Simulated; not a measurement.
# RbW3: one candidate structure, part 4 of 4

Where does RbW3 go from the start given, Cu3Pd type (P4/mmm, No. 123)?

DFT PBE, scalar-relativistic, plane waves, PAW. The steps go on from the part before.

**5. The relaxation (candidate A)**

Contents of input.yaml:

```yaml
crystal:
  lattice:
    - [5.2454831, 0.0, 0.0]
    - [0.0, 5.2454831, 0.0]
    - [0.0, 0.0, 2.7521742136]
  atoms:
    - { symbol: Rb, position: [0.0, 0.0, 0.0] }
    - { symbol: W, position: [0.0, 0.5, 0.5] }
    - { symbol: W, position: [0.5, 0.0, 0.5] }
    - { symbol: W, position: [0.5, 0.5, 0.0] }
basis:
  ecutwfc: 420
kpoints:
  mp_grid: { grid: [10, 10, 16] }
hamiltonian:
  xc: pbe
scf:
  occupations: { method: gaussian, width: 0.1 }
output:
  forces: true
  stress: true
  eigenvalues: true
relax:
  adjacent_minimum: "off"
  f_tol: 0.01
  max_steps: 80
  cell: { stress_tol: 0.05 }
```

Started as:

```
$ dft run input.yaml --threads 1 --pin off --max-ram 2560MiB --backend cpu --events-out ev --progress --plain --runs-dir out
```

Output:

```text
Warning: RAYON_NUM_THREADS=1 ignored (pool sized by the plan → 1); use --threads N
Engine: dft, aarch64-unknown-linux-gnu
Pseudopotentials: kind: paw
Pseudopotential: Rb, paw, valence charge 9, recommended cutoff 420 eV (normal), Rb.paw
Pseudopotential: W, paw, valence charge 14, recommended cutoff 420 eV (normal), W.paw
Functional definition: PBE
  parameter kappa = 0.804
  parameter beta = 0.06672455060314922
  exchange = pbe_x(kappa = kappa, mu = beta*pi^2/3)
  correlation = pbe_c(beta = beta)
Crystal: 4 atoms, lattice volume = 75.726 Å³
Basis set: ecut = 420 eV, 1489 PW (Γ), exchange–correlation on 72×72×40 points (8 copies of the dense FFT grid, shifted against one another)
Bands: 31, of which v1, the nominal top of the filled ones, is band 26 counted from 1 (25 counted from 0)
Symmetry: 16 space group operations
Space group: P4/mmm (ITA 123), of the structure as read, at distance tolerance 4.2e-5 Å
k-points: 189 of 1600
Non-local potential: Rb, projectors of the file, l = 0: 3, l = 1: 2, l = 2: 2
Non-local potential: W, projectors of the file, l = 0: 3, l = 1: 2, l = 2: 2, l = 3: 1
PAW form: soft (Blöchl's): semilocal exchange-correlation on the pseudo side does not see the compensation charge
PAW one-centre angular grid: Rb, 110 points (default); XC on 64 Gauss nodes
PAW one-centre angular grid: W, 590 points (default); XC on 64 Gauss nodes
Initial density: superposition of atomic densities (neutral atoms: chi_scale 0, normalization atom), corrected by the library's trained network
Initial wavefunctions: pseudopotential atomic-orbital guess
Functional: x = pbe(κ = 0.804, μ = 0.2195149727645171), c = pbe(β = 0.06672455060314922)
SCF iter   1: F=—  HF=-34413.444488 eV  |F-HF|=—  |Δ(HF+E_count)|=         —  Δρ=1.24e-2  dr2=1.72e-1  ethr=1.77e-3  ⟨swp⟩=5.3  Hψ=25365  notcnv=0
preconditioner: auto → Kerker (q_TF=auto, 2.554 Å⁻¹)  [metal: Δε(μ)=0.017 eV  Ē_g=5.938 eV  σ=0.100 eV  W_gap=0.10  n_scr=14 (ndim 8)  ℏωp=21.3 eV  f_vac=0.000  D(μ)=4.04/eV (n_scr^D=38)]
SCF iter   2: F=—  HF=-34413.418716 eV  |F-HF|=—  |Δ(HF+E_count)|=   2.58e-2  Δρ=7.02e-3  dr2=6.21e-2  ethr=3.36e-4  ⟨swp⟩=1.2  Hψ=7442  notcnv=0  defer=22
SCF iter   3: F=—  HF=-34413.402901 eV  |F-HF|=—  |Δ(HF+E_count)|=   1.58e-2  Δρ=1.44e-3  dr2=4.36e-3  ethr=1.22e-4  ⟨swp⟩=2.0  Hψ=7055  notcnv=0  defer=22
SCF iter   4: F=—  HF=-34413.401720 eV  |F-HF|=—  |Δ(HF+E_count)|=   1.18e-3  Δρ=3.97e-4  dr2=1.91e-4  ethr=8.55e-6  ⟨swp⟩=2.0  Hψ=6937  notcnv=0  defer=22
SCF iter   5: F=—  HF=-34413.401691 eV  |F-HF|=—  |Δ(HF+E_count)|=   2.98e-5  Δρ=8.03e-5  dr2=3.51e-6  ethr=3.75e-7  ⟨swp⟩=2.0  Hψ=8100  notcnv=0  defer=22
SCF iter   6: F=—  HF=-34413.401597 eV  |F-HF|=—  |Δ(HF+E_count)|=   9.40e-5  Δρ=1.79e-5  dr2=1.72e-7  ethr=6.89e-9  ⟨swp⟩=2.0  Hψ=8397  notcnv=0  defer=49
SCF iter   7: F=-34413.401597 eV  HF=-34413.401597 eV  |F-HF|=9.17e-10  |Δ(HF+E_count)|=   5.96e-8  Δρ=2.86e-6  dr2=5.36e-9  ethr=1.96e-10  ⟨swp⟩=7.5  Hψ=23753  notcnv=0
SCF 1 converged in 7 iterations: F = -34413.401597 eV  dr2 = 5.36e-9
relax step   1: F+E_penalty+E_count = -34413.40159667 eV  Δ(F+E_penalty+E_count) = +0.000e0 eV  max|allowed force component| = 2.729e-28 eV/Å  Δτ_max = 0.0000 Å  P = +0.212 GPa  Ω = 75.726 Å³  (7 SCF iters, dr2 threshold 1.00e-7 eV, accepted)
Crystal: 4 atoms, lattice volume = 76.847 Å³
Basis set: ecut = 420 eV, 1497 PW (Γ), exchange–correlation on 72×72×40 points (8 copies of the dense FFT grid, shifted against one another)
Initial density: handed on by an earlier stage of this run
Initial wavefunctions: those handed on with the density
iter 1 solved again at ethr=1.68e-5 eV; its pass at ethr=3.10e-3 eV (dr2=8.56e-3 eV) is discarded
SCF iter   1: F=—  HF=-34413.408394 eV  |F-HF|=—  |Δ(HF+E_count)|=         —  Δρ=2.69e-3  dr2=8.70e-3  ethr=1.68e-5  ⟨swp⟩=2.0  Hψ=32351  notcnv=0
preconditioner: auto → Kerker (q_TF=auto, 2.548 Å⁻¹)  [metal: Δε(μ)=0.004 eV  Ē_g=5.815 eV  σ=0.100 eV  W_gap=0.02  n_scr=14 (ndim 8)  ℏωp=21.2 eV  f_vac=0.000  D(μ)=4.18/eV (n_scr^D=38)]
SCF iter   2: F=—  HF=-34413.407015 eV  |F-HF|=—  |Δ(HF+E_count)|=   1.38e-3  Δρ=1.48e-3  dr2=2.94e-3  ethr=1.68e-5  ⟨swp⟩=1.0  Hψ=5859  notcnv=0
SCF iter   3: F=—  HF=-34413.406228 eV  |F-HF|=—  |Δ(HF+E_count)|=   7.86e-4  Δρ=2.79e-4  dr2=1.13e-4  ethr=5.77e-6  ⟨swp⟩=2.4  Hψ=7852  notcnv=0
SCF iter   4: F=—  HF=-34413.406101 eV  |F-HF|=—  |Δ(HF+E_count)|=   1.27e-4  Δρ=7.74e-5  dr2=5.07e-6  ethr=2.22e-7  ⟨swp⟩=2.0  Hψ=8258  notcnv=0
iter 5 did not close the SCF: its close was put off for the readings that it lacked (scf_convergence_deferred on its scf_iter line)
SCF iter   5: F=-34413.406100 eV  HF=-34413.406100 eV  |F-HF|=3.55e-8  |Δ(HF+E_count)|=   6.48e-7  Δρ=1.32e-5  dr2=1.47e-7  ethr=9.94e-9  ⟨swp⟩=2.0  Hψ=8307  notcnv=0
SCF iter   6: F=-34413.406100 eV  HF=-34413.406100 eV  |F-HF|=1.19e-9  |Δ(HF+E_count)|=   1.53e-8  Δρ=2.63e-6  dr2=4.88e-9  ethr=2.88e-10  ⟨swp⟩=3.1  Hψ=20852  notcnv=0
the search or the solves at the SCF's close seem to have found levels that the self-consistency loop had missed (the run counts 1). By its estimate they hold under 1e-12 electrons; where the run keeps them, the occupations were computed again with them
SCF 2 converged in 6 iterations: F = -34413.406100 eV  dr2 = 4.88e-9
relax step   2: F+E_penalty+E_count = -34413.40610032 eV  Δ(F+E_penalty+E_count) = -4.504e-3 eV  max|allowed force component| = 1.183e-29 eV/Å  Δτ_max = 0.0000 Å  P = -0.924 GPa  Ω = 76.847 Å³  energy of the carried Pulay correction = -2.660e-4 eV  (6 SCF iters, dr2 threshold 4.00e-7 eV, accepted)
Crystal: 4 atoms, lattice volume = 76.046 Å³
iter 1 solved again at ethr=1.13e-6 eV; its pass at ethr=3.10e-3 eV (dr2=5.75e-4 eV) is discarded
SCF iter   1: F=—  HF=-34413.407872 eV  |F-HF|=—  |Δ(HF+E_count)|=         —  Δρ=6.27e-4  dr2=5.56e-4  ethr=1.13e-6  ⟨swp⟩=3.4  Hψ=31833  notcnv=0
preconditioner: auto → Kerker (q_TF=auto, 2.553 Å⁻¹)  [metal: Δε(μ)=0.000 eV  Ē_g=5.838 eV  σ=0.100 eV  W_gap=0.00  n_scr=14 (ndim 8)  ℏωp=21.3 eV  f_vac=0.000  D(μ)=4.13/eV (n_scr^D=38)]
SCF iter   2: F=—  HF=-34413.407811 eV  |F-HF|=—  |Δ(HF+E_count)|=   6.13e-5  Δρ=3.40e-4  dr2=1.48e-4  ethr=1.09e-6  ⟨swp⟩=1.0  Hψ=5866  notcnv=0
SCF iter   3: F=—  HF=-34413.407686 eV  |F-HF|=—  |Δ(HF+E_count)|=   1.26e-4  Δρ=5.04e-5  dr2=2.50e-6  ethr=2.90e-7  ⟨swp⟩=2.1  Hψ=7843  notcnv=0
iter 4 did not close the SCF: its close was put off for the readings that it lacked (scf_convergence_deferred on its scf_iter line)
SCF iter   4: F=-34413.407685 eV  HF=-34413.407685 eV  |F-HF|=9.34e-8  |Δ(HF+E_count)|=   2.64e-7  Δρ=1.39e-5  dr2=1.71e-7  ethr=4.90e-9  ⟨swp⟩=2.0  Hψ=8339  notcnv=0
iter 5 did not close the SCF: its close was put off for the readings that it lacked (scf_convergence_deferred on its scf_iter line)
SCF iter   5: F=-34413.407685 eV  HF=-34413.407685 eV  |F-HF|=5.64e-9  |Δ(HF+E_count)|=   2.33e-8  Δρ=2.59e-6  dr2=9.83e-9  ethr=3.36e-10  ⟨swp⟩=2.1  Hψ=8083  notcnv=0
SCF iter   6: F=-34413.407685 eV  HF=-34413.407685 eV  |F-HF|=3.93e-10  |Δ(HF+E_count)|=   1.17e-9  Δρ=6.43e-7  dr2=6.27e-10  ethr=1.93e-11  ⟨swp⟩=2.1  Hψ=16130  notcnv=0
SCF 3 converged in 6 iterations: F = -34413.407685 eV  dr2 = 6.27e-10
relax step   3: F+E_penalty+E_count = -34413.40768535 eV  Δ(F+E_penalty+E_count) = -1.585e-3 eV  max|allowed force component| = 3.418e-29 eV/Å  Δτ_max = 0.0000 Å  P = +0.465 GPa  Ω = 76.046 Å³  energy of the carried Pulay correction = -8.148e-5 eV  (6 SCF iters, dr2 threshold 4.00e-7 eV, accepted)
Crystal: 4 atoms, lattice volume = 76.236 Å³
iter 1 solved again at ethr=6.34e-7 eV; its pass at ethr=3.10e-3 eV (dr2=3.24e-4 eV) is discarded
SCF iter   1: F=—  HF=-34413.408250 eV  |F-HF|=—  |Δ(HF+E_count)|=         —  Δρ=4.30e-4  dr2=3.53e-4  ethr=6.34e-7  ⟨swp⟩=2.3  Hψ=27885  notcnv=0
preconditioner: auto → Kerker (q_TF=auto, 2.551 Å⁻¹)  [metal: Δε(μ)=0.001 eV  Ē_g=5.824 eV  σ=0.100 eV  W_gap=0.01  n_scr=14 (ndim 8)  ℏωp=21.3 eV  f_vac=0.000  D(μ)=4.18/eV (n_scr^D=38)]
SCF iter   2: F=—  HF=-34413.408113 eV  |F-HF|=—  |Δ(HF+E_count)|=   1.37e-4  Δρ=2.13e-4  dr2=8.06e-5  ethr=6.34e-7  ⟨swp⟩=1.1  Hψ=5875  notcnv=0
SCF iter   3: F=—  HF=-34413.408097 eV  |F-HF|=—  |Δ(HF+E_count)|=   1.59e-5  Δρ=4.33e-5  dr2=3.45e-6  ethr=1.58e-7  ⟨swp⟩=1.3  Hψ=5958  notcnv=0
iter 4 did not close the SCF: its close was put off for the readings that it lacked (scf_convergence_deferred on its scf_iter line)
SCF iter   4: F=-34413.408096 eV  HF=-34413.408096 eV  |F-HF|=1.51e-7  |Δ(HF+E_count)|=   1.10e-6  Δρ=1.32e-5  dr2=2.32e-7  ethr=6.76e-9  ⟨swp⟩=2.1  Hψ=7535  notcnv=0
iter 5 did not close the SCF: its close was put off for the readings that it lacked (scf_convergence_deferred on its scf_iter line)
SCF iter   5: F=-34413.408096 eV  HF=-34413.408096 eV  |F-HF|=5.68e-9  |Δ(HF+E_count)|=   5.47e-8  Δρ=3.45e-6  dr2=1.11e-8  ethr=4.55e-10  ⟨swp⟩=2.0  Hψ=8207  notcnv=0
SCF iter   6: F=-34413.408096 eV  HF=-34413.408096 eV  |F-HF|=6.55e-11  |Δ(HF+E_count)|=   1.80e-9  Δρ=6.95e-7  dr2=2.41e-10  ethr=2.17e-11  ⟨swp⟩=1.6  Hψ=16733  notcnv=0
SCF 4 converged in 6 iterations: F = -34413.408096 eV  dr2 = 2.41e-10
relax step   4: F+E_penalty+E_count = -34413.40809577 eV  Δ(F+E_penalty+E_count) = -4.104e-4 eV  max|allowed force component| = 3.944e-29 eV/Å  Δτ_max = 0.0000 Å  P = -0.009 GPa  Ω = 76.236 Å³  energy of the carried Pulay correction = -1.243e-4 eV  (6 SCF iters, dr2 threshold 4.00e-7 eV, accepted)
Initial wavefunctions: pseudopotential atomic-orbital guess (no wavefunctions were taken with the density)
iter 1 solved again at ethr=1.33e-7 eV; its pass at ethr=3.10e-3 eV (dr2=6.78e-5 eV) is discarded
SCF iter   1: F=—  HF=-34413.408307 eV  |F-HF|=—  |Δ(HF+E_count)|=         —  Δρ=9.70e-5  dr2=2.18e-7  ethr=1.33e-7  ⟨swp⟩=3.5  Hψ=41166  notcnv=0
preconditioner: auto → Kerker (q_TF=auto, 2.551 Å⁻¹)  [metal: Δε(μ)=0.005 eV  Ē_g=5.825 eV  σ=0.100 eV  W_gap=0.03  n_scr=14 (ndim 8)  ℏωp=21.3 eV  f_vac=0.000  D(μ)=4.18/eV (n_scr^D=38)]
SCF iter   2: F=—  HF=-34413.408224 eV  |F-HF|=—  |Δ(HF+E_count)|=   8.32e-5  Δρ=4.94e-5  dr2=5.74e-8  ethr=4.27e-10  ⟨swp⟩=2.0  Hψ=10674  notcnv=0
SCF iter   3: F=—  HF=-34413.408229 eV  |F-HF|=—  |Δ(HF+E_count)|=   5.42e-6  Δρ=1.28e-6  dr2=3.31e-10  ethr=1.13e-10  ⟨swp⟩=2.1  Hψ=10690  notcnv=0
SCF iter   4: F=—  HF=-34413.408229 eV  |F-HF|=—  |Δ(HF+E_count)|=   1.06e-9  Δρ=5.01e-7  dr2=6.05e-11  ethr=1.00e-12  ⟨swp⟩=2.0  Hψ=6197  notcnv=0
iter 5 did not close the SCF: its close was put off for the readings that it lacked (scf_convergence_deferred on its scf_iter line)
SCF iter   5: F=-34413.408229 eV  HF=-34413.408229 eV  |F-HF|=7.28e-12  |Δ(HF+E_count)|=  1.09e-10  Δρ=8.27e-8  dr2=2.39e-12  ethr=1.00e-12  ⟨swp⟩=1.8  Hψ=6006  notcnv=0
iter 6 did not close the SCF: its close was put off for the readings that it lacked (scf_convergence_deferred on its scf_iter line)
SCF iter   6: F=-34413.408229 eV  HF=-34413.408229 eV  |F-HF|=7.28e-12  |Δ(HF+E_count)|=  7.28e-12  Δρ=1.82e-8  dr2=1.93e-13  ethr=1.00e-12  ⟨swp⟩=1.0  Hψ=5859  notcnv=0
iter 7 did not close the SCF: its close was put off for the readings that it lacked (scf_convergence_deferred on its scf_iter line)
SCF iter   7: F=-34413.408229 eV  HF=-34413.408229 eV  |F-HF|=0.00e0  |Δ(HF+E_count)|=    0.00e0  Δρ=4.62e-9  dr2=1.89e-14  ethr=1.00e-12  ⟨swp⟩=1.0  Hψ=5859  notcnv=0
iter 8 did not close the SCF: its close was put off for the readings that it lacked (scf_convergence_deferred on its scf_iter line)
SCF iter   8: F=-34413.408229 eV  HF=-34413.408229 eV  |F-HF|=7.28e-12  |Δ(HF+E_count)|=  7.28e-12  Δρ=1.60e-9  dr2=1.44e-15  ethr=1.00e-12  ⟨swp⟩=1.0  Hψ=5859  notcnv=0
SCF iter   9: F=-34413.408229 eV  HF=-34413.408229 eV  |F-HF|=2.18e-11  |Δ(HF+E_count)|=  1.46e-11  Δρ=2.80e-10  dr2=6.60e-17  ethr=1.00e-12  ⟨swp⟩=1.0  Hψ=12474  notcnv=0
SCF 5 converged in 9 iterations: F = -34413.408229 eV  dr2 = 6.60e-17
relax step   5: F+E_penalty+E_count = -34413.40822902 eV  Δ(F+E_penalty+E_count) = -1.333e-4 eV  max|allowed force component| = 3.944e-29 eV/Å  Δτ_max = 0.0000 Å  P = -0.009 GPa  Ω = 76.236 Å³  stress off target by 4.25e-2 GPa  SCF on the basis re-selected at this cell (its energy is not comparable with the rows above)  (9 SCF iters)
basis re-selected at this cell: Δ(F+E_penalty+E_count) = -1.333e-4 eV, ΔP = +0.000 GPa vs the last step (what re-selecting the basis moved, of the pressure what is left beyond the Pulay correction that the steps carried, after the strain that the cell walked since its last selection, with what the two solves' SCF thresholds leave and, on support functions, any second-order correction that the steps lacked; it is no measure of the basis error at this ecutwfc). This SCF's stress stands 4.25e-2 GPa from its target on what of the cell is left free (relax.cell.stress_tol is 5.00e-2 GPa) and its largest allowed force component is 3.94e-29 eV/Å (relax.f_tol is 1.00e-2 eV/Å): within both
SCF converged after 9 iterations
Free energy (F): -34413.408229 eV
Harris-Foulkes:  -34413.408229 eV  (|F-HF|=2.18e-11)
Internal energy: -34413.387304 eV  (E = F + TS)
E sigma→0 (E₀):  -34413.397767 eV
Entropy (-TS):   -0.020925 eV (-5.231 meV/atom)
Fermi energy:    17.083402 eV
--- Per-component energies (eV) ---
  E_band       = -422.593370
  E_kinetic    = 1538.655016
  E_local      = -2746.270834  (includes V_loc(G=0)·N_el)
  E_nonlocal   = 180.880951
  E_hartree    = 932.362144
  E_xc         = -927.659174
  E_vxc        = -848.855213  (∫ρ·V_xc dr)
  E_paw        = -28305.793404  (= ΣΔE_a)
  E_vpaw       = -411.727398  (= ΣTr[D̂ρ^β])
  E_aug_tail   = -0.000179  (compensation charges beyond the density's cutoff)
  E_ewald      = -5085.561824
  E_smearing   = -0.020925  (= −TS)
  E_closure    = 0.000000  (closes the sum)
  Σ components = -34413.408229   (vs F -34413.408229, Δ=0.00e0)
--- Forces (eV/Å), atoms counted from 1 ---
  atom   1  Rb     0.00000000     0.00000000     0.00000000
  atom   2  W     -0.00000000     0.00000000     0.00000000
  atom   3  W      0.00000000     0.00000000     0.00000000
  atom   4  W      0.00000000     0.00000000     0.00000000
  max |Σ_I F_I| component: 4.42e-29 eV/Å
--- Stress (GPa, compression-positive) ---
        0.007301       0.000000       0.000000
        0.000000       0.007301       0.000000
        0.000000       0.000000      -0.042498
  P = ⅓ Tr σ = -0.0093 GPa (-0.093 kbar)
--- Band table (eV; the first three rows and the last of 189) ---
  k-point 0: bands = ["-56.7862", "-56.7642", "-56.7272", "-21.2974", "-21.2974", "-21.1588", "-21.1588", "-20.6826", "-20.6826", "-20.4975", "-20.4355", "-20.3456", "-10.5616", "5.0872", "5.0872", "8.3109", "9.7181", "12.0489", "12.7825", "13.0664", "15.2334", "15.2667", "16.3583", "16.7917", "17.9985", "17.9985", "18.1147", "18.1147", "18.3165", "19.4320", "19.4320"]
  k-point 1: bands = ["-56.7833", "-56.7618", "-56.7253", "-21.2883", "-21.2883", "-21.1547", "-21.1547", "-20.6846", "-20.6846", "-20.5325", "-20.4720", "-20.3835", "-10.5249", "5.1138", "5.1138", "7.9981", "9.8570", "12.2150", "12.9579", "13.1291", "15.3443", "15.3968", "16.4755", "16.8534", "17.7906", "17.7906", "17.9315", "17.9315", "18.3403", "19.2240", "19.2240"]
  k-point 2: bands = ["-56.7751", "-56.7551", "-56.7202", "-21.2619", "-21.2619", "-21.1427", "-21.1427", "-20.6912", "-20.6912", "-20.6310", "-20.5750", "-20.4909", "-10.4182", "5.1904", "5.1904", "7.2075", "10.2439", "12.6904", "13.3158", "13.4617", "15.5795", "15.8088", "16.8243", "17.0403", "17.2828", "17.2828", "17.4505", "17.4505", "18.4089", "18.6897", "18.6897"]
  k-point 188: bands = ["-56.7028", "-56.7028", "-56.6864", "-21.4151", "-21.4037", "-21.4037", "-21.0850", "-21.0482", "-20.8672", "-20.8284", "-20.8284", "-20.7804", "-9.4570", "3.0433", "6.1203", "6.1203", "12.5408", "12.8103", "12.8103", "13.7945", "13.9216", "14.8473", "15.2782", "15.2782", "18.6653", "18.6653", "18.7846", "18.8649", "20.3198", "20.3198", "21.2842"]
--- Relaxed structure (4 steps of the walk, 4 accepted, 1 SCFs on fresh bases) ---
  F+E_penalty+E_count = -34413.40822902 eV   max|allowed force component| = 3.944e-29 eV/Å   (the final SCF, on the basis selected at the relaxed cell)
  cell:  # Å, volume = 76.2363 Å³
    - [5.288304046125614, -4.775736296630844e-34, 0.0]
    - [-4.775736296630844e-34, 5.288304046125614, 0.0]
    - [0.0, 0.0, 2.7260212587097628]
  atoms:
    - { symbol: Rb, position: [-2.565322159097806e-34, 3.6635294177656877e-35, 0.0] }
    - { symbol: W, position: [2.197266083997588e-34, 0.49999999999999994, 0.49999999999999994] }
    - { symbol: W, position: [0.49999999999999994, 5.345529420184391e-51, 0.49999999999999994] }
    - { symbol: W, position: [0.49999999999999994, 0.49999999999999994, 0.0] }
```

It took 94 s on 1 thread of Arm Neoverse V2, shared host; peak memory 0.58 GiB.

Step by step:

| step | E - E(step 1) (eV/cell) | largest force component (eV/Å) | pressure (GPa) | volume (Å³) |
| --- | --- | --- | --- | --- |
| 1 | 0.0000 | 0.0000 | 0.21 | 75.73 |
| 2 | -0.0045 | 0.0000 | -0.92 | 76.85 |
| 3 | -0.0061 | 0.0000 | 0.47 | 76.05 |
| 4 | -0.0065 | 0.0000 | -0.01 | 76.24 |
| 5 | -0.0066 | 0.0000 | -0.01 | 76.24 |

Step 1 is the start. Step 5 repeats the geometry before it on a plane-wave basis chosen anew for that cell, so its energy need not be comparable with the rows above.

|  | before | after | change |
| --- | --- | --- | --- |
| a (Å) | 5.245 | 5.288 | +0.8 % |
| b (Å) | 5.245 | 5.288 | +0.8 % |
| c (Å) | 2.752 | 2.726 | -1.0 % |
| volume (Å³/atom) | 18.93 | 19.06 | +0.7 % |
| shortest distance (Å) | 2.752 | 2.726 | -1.0 % |
| space group (0.01 Å) | P4/mmm | P4/mmm | same |

The run keeps the 16 symmetry operations of the start, so it could not have lowered the symmetry.

**6. Results**

This closing draws on all 4 parts.

Formation energies count from the elements, computed with the same settings in runs not shown here.

Rows marked E are candidates relaxed earlier by the same steps.

```
candidate                         start  space group at the end  atoms  volume (Å³/atom)  energy above the lowest (meV/atom)  gap on the mesh (eV)  formation energy (eV/atom)
       E1     AlF3 type (R-3c, No. 167)                    R-3c      8             22.57                                 0.0                  0.00                      +1.995
        A  Cu3Pd type (P4/mmm, No. 123)                  P4/mmm      4             19.06                               111.6                  0.00                      +2.107
```

The lowest is E1, in R-3c; A follows 112 meV/atom higher. Other structures, not tried here, may lie lower. The lowest formation energy here, +1.99 eV/atom, is positive, so the elements lie lower than the structures tried; another structure of the compound can lie lower. Spin-orbit coupling is left out for W.
